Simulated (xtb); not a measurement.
**CH5FSn (SMILES [CH3][SnH2][F]) at GFN2-xTB**

Aim: the energy change on altering one bond length of CH5FSn at GFN2-xTB, from 2 runs. 

Program for the calculation: xtb 6.7.1.

10 further runs of the same task are left out: 10 set aside as unsound or not needed.

## (1) The structure to begin with

CH5FSn has 8 atoms, charge 0, and is taken as a singlet. As SMILES, `[CH3][SnH2][F]`. The shape is that of a PBE0-D4/def2-TZVP optimisation.

Bond lengths: C1–Sn2 2.124 Å, Sn2–F3 1.932 Å, C1–H4 1.090 Å, C1–H5 1.090 Å, C1–H6 1.091 Å, Sn2–H7 1.706 Å, Sn2–H8 1.706 Å. Some angles: C1–Sn2–F3 104.3°, C1–Sn2–H7 114.7°, C1–Sn2–H8 114.7°, F3–Sn2–H7 104.3°, F3–Sn2–H8 104.3°, Sn2–C1–H4 109.4°, Sn2–C1–H5 109.3°, Sn2–C1–H6 110.4°, H7–Sn2–H8 112.9°, H4–C1–H5 109.3°.

## (2) Energy and gradient at GFN2-xTB

Input file detailed.inp:

```
$chrg 0
$spin 0
$end
```

Input file struc.xyz:

```xyz
8

C     -0.89020000     0.70820000    -0.18670000
Sn     0.79370000    -0.50910000     0.25360000
F      0.72190000    -1.91790000    -1.06590000
H     -0.79170000     1.11180000    -1.19390000
H     -1.79580000     0.10510000    -0.12710000
H     -0.95980000     1.53170000     0.52510000
H      0.71020000    -1.32650000     1.74880000
H      2.30390000     0.23950000    -0.00980000
```

On the command line:

```console
xtb --json --grad --gfn2 -I detailed.inp -P 1 -- struc.xyz > xtb.out 2> xtb.err
```

What it wrote:

```text
* xtb version 6.7.1
[...]
          :  # basis functions                  23          :
[...]
          :  # electrons                        20          :
[...]
          :  Hamiltonian                  GFN2-xTB          :
[...]
          :  net charge                          0          :
          :  unpaired electrons                  0          :
[...]
   *** convergence criteria satisfied after 14 iterations ***
[...]
         ::                     SUMMARY                     ::
         :::::::::::::::::::::::::::::::::::::::::::::::::::::
         :: total energy             -11.510594357976 Eh    ::
         :: gradient norm              0.015667269668 Eh/a0 ::
         :: HOMO-LUMO gap              5.794246095200 eV    ::
         ::.................................................::
         :: SCC energy               -11.574097471106 Eh    ::
         :: -> isotropic ES            0.020419666465 Eh    ::
         :: -> anisotropic ES          0.001486229796 Eh    ::
         :: -> anisotropic XC          0.002083071996 Eh    ::
         :: -> dispersion             -0.003179168599 Eh    ::
         :: repulsion energy           0.063503113131 Eh    ::
         :: add. restraining           0.000000000000 Eh    ::
         :: total charge              -0.000000000000 e     ::
         :::::::::::::::::::::::::::::::::::::::::::::::::::::
[...]
        10        2.0000           -0.4337766             -11.8037 (HOMO)
        11                         -0.2208420              -6.0094 (LUMO)
[...]
     #   Z          covCN         q      C6AA      α(0)
     1   6 C        3.658    -0.134    23.409     6.944
     2  50 Sn       3.448     0.260   326.066    33.187
     3   9 F        0.709    -0.319    12.554     4.184
     4   1 H        0.926     0.066     2.126     2.280
     5   1 H        0.926     0.067     2.120     2.277
     6   1 H        0.926     0.050     2.314     2.379
     7   1 H        0.925     0.005     2.977     2.698
     8   1 H        0.925     0.005     2.975     2.697
[...]
molecular dipole:
                 x           y           z       tot (Debye)
 q only:       -0.209       1.016       0.715
   full:       -0.465       1.303       0.739       3.987
molecular quadrupole (traceless):
[...]
          | TOTAL ENERGY              -11.510594357976 Eh   |
          | GRADIENT NORM               0.015667269668 Eh/α |
          | HOMO-LUMO GAP               5.794246095200 eV   |
           -------------------------------------------------
[...]
```

Standard error:

```text
normal termination of xtb
```

It took 0.042 s on 1 thread of Intel Xeon Platinum 8259CL at 2.50GHz (Skylake/Cascade Lake), shared host.

## (3) The distorted shape, same level

Input file struc.tmol:

```
$coord
     -1.642780494112      0.871486886620     -0.756309969050  c
      1.539329327145     -1.428876724887      0.075736443623  sn
      1.403646991397     -4.091122889260     -2.417757177821  f
     -1.456642470836      1.634180350519     -2.659642121773  h
     -3.354116472573     -0.268206939142     -0.643682292022  h
     -1.813759134416      2.894493505089      0.992295188041  h
      1.381537195739     -2.973538859156      2.901254945163  h
      4.393193720555     -0.014227747992     -0.422017417604  h
$end
```

On the command line:

```console
xtb struc.tmol --gfn 2 --grad > xtb.out 2> xtb.err
```

What it wrote:

```text
* xtb version 6.7.1
[...]
          :  # basis functions                  23          :
[...]
          :  # electrons                        20          :
[...]
          :  Hamiltonian                  GFN2-xTB          :
[...]
          :  net charge                          0          :
          :  unpaired electrons                  0          :
[...]
   *** convergence criteria satisfied after 13 iterations ***
[...]
         ::                     SUMMARY                     ::
         :::::::::::::::::::::::::::::::::::::::::::::::::::::
         :: total energy             -11.475811637796 Eh    ::
         :: gradient norm              0.102804489993 Eh/a0 ::
         :: HOMO-LUMO gap              5.673990348302 eV    ::
         ::.................................................::
         :: SCC energy               -11.523596101701 Eh    ::
         :: -> isotropic ES            0.019486668670 Eh    ::
         :: -> anisotropic ES          0.001581399469 Eh    ::
         :: -> anisotropic XC          0.003602405320 Eh    ::
         :: -> dispersion             -0.003467452806 Eh    ::
         :: repulsion energy           0.047784463905 Eh    ::
         :: add. restraining           0.000000000000 Eh    ::
         :: total charge              -0.000000000000 e     ::
         :::::::::::::::::::::::::::::::::::::::::::::::::::::
[...]
        10        2.0000           -0.4326176             -11.7721 (HOMO)
        11                         -0.2241023              -6.0981 (LUMO)
[...]
     #   Z          covCN         q      C6AA      α(0)
     1   6 c        3.223    -0.111    29.974     8.899
     2  50 sn       3.447     0.262   326.021    33.188
     3   9 f        0.709    -0.323    12.595     4.191
     4   1 h        0.926     0.073     2.049     2.238
     5   1 h        0.926     0.074     2.043     2.235
     6   1 h        0.489     0.023     4.237     3.536
     7   1 h        0.925     0.000     3.055     2.733
     8   1 h        0.925     0.000     3.053     2.732
[...]
molecular dipole:
                 x           y           z       tot (Debye)
 q only:       -0.262       1.016       0.665
   full:       -0.451       1.217       0.670       3.713
molecular quadrupole (traceless):
[...]
          | TOTAL ENERGY              -11.475811637796 Eh   |
          | GRADIENT NORM               0.102804489993 Eh/α |
          | HOMO-LUMO GAP               5.673990348302 eV   |
           -------------------------------------------------
[...]
```

Standard error:

```text
normal termination of xtb
```

Wall time 0.042 s (1 thread of Intel Xeon Platinum 8259CL at 2.50GHz (Skylake/Cascade Lake), shared host).

## (4) Outcome

Level: GFN2-xTB.

| quantity | value |
| --- | --- |
| first shape: total energy | -11.51059 Eh |
| first shape: dipole moment | 3.99 D |
| first shape: HOMO energy | -11.80 eV |
| first shape: LUMO energy | -6.01 eV |
| first shape: HOMO–LUMO gap | 5.79 eV |
| first shape: dispersion energy | -8.35 kJ/mol |
| first shape: largest force on an atom | 0.498 eV/Å |
| first shape: mean polarisability (D4 model) | 56.6 bohr³ |
| distorted shape: total energy | -11.47581 Eh |
| distorted shape: dipole moment | 3.71 D |
| distorted shape: HOMO energy | -11.77 eV |
| distorted shape: LUMO energy | -6.10 eV |
| distorted shape: HOMO–LUMO gap | 5.67 eV |
| distorted shape: dispersion energy | -9.10 kJ/mol |
| distorted shape: largest force on an atom | 4.080 eV/Å |
| distorted shape: mean polarisability (D4 model) | 59.8 bohr³ |
| energy change with the C1–H6 bond stretched from 1.091 to 1.418 Å | 0.946 eV |

**Reading.** With the C1–H6 bond stretched from 1.091 to 1.418 Å the energy rises by 0.95 eV (21.8 kcal/mol). The first shape isn't relaxed at this level, so the change isn't measured from a minimum. The largest force (first shape) is 0.50 eV/Å: the shape isn't a stationary point for this species at this level.
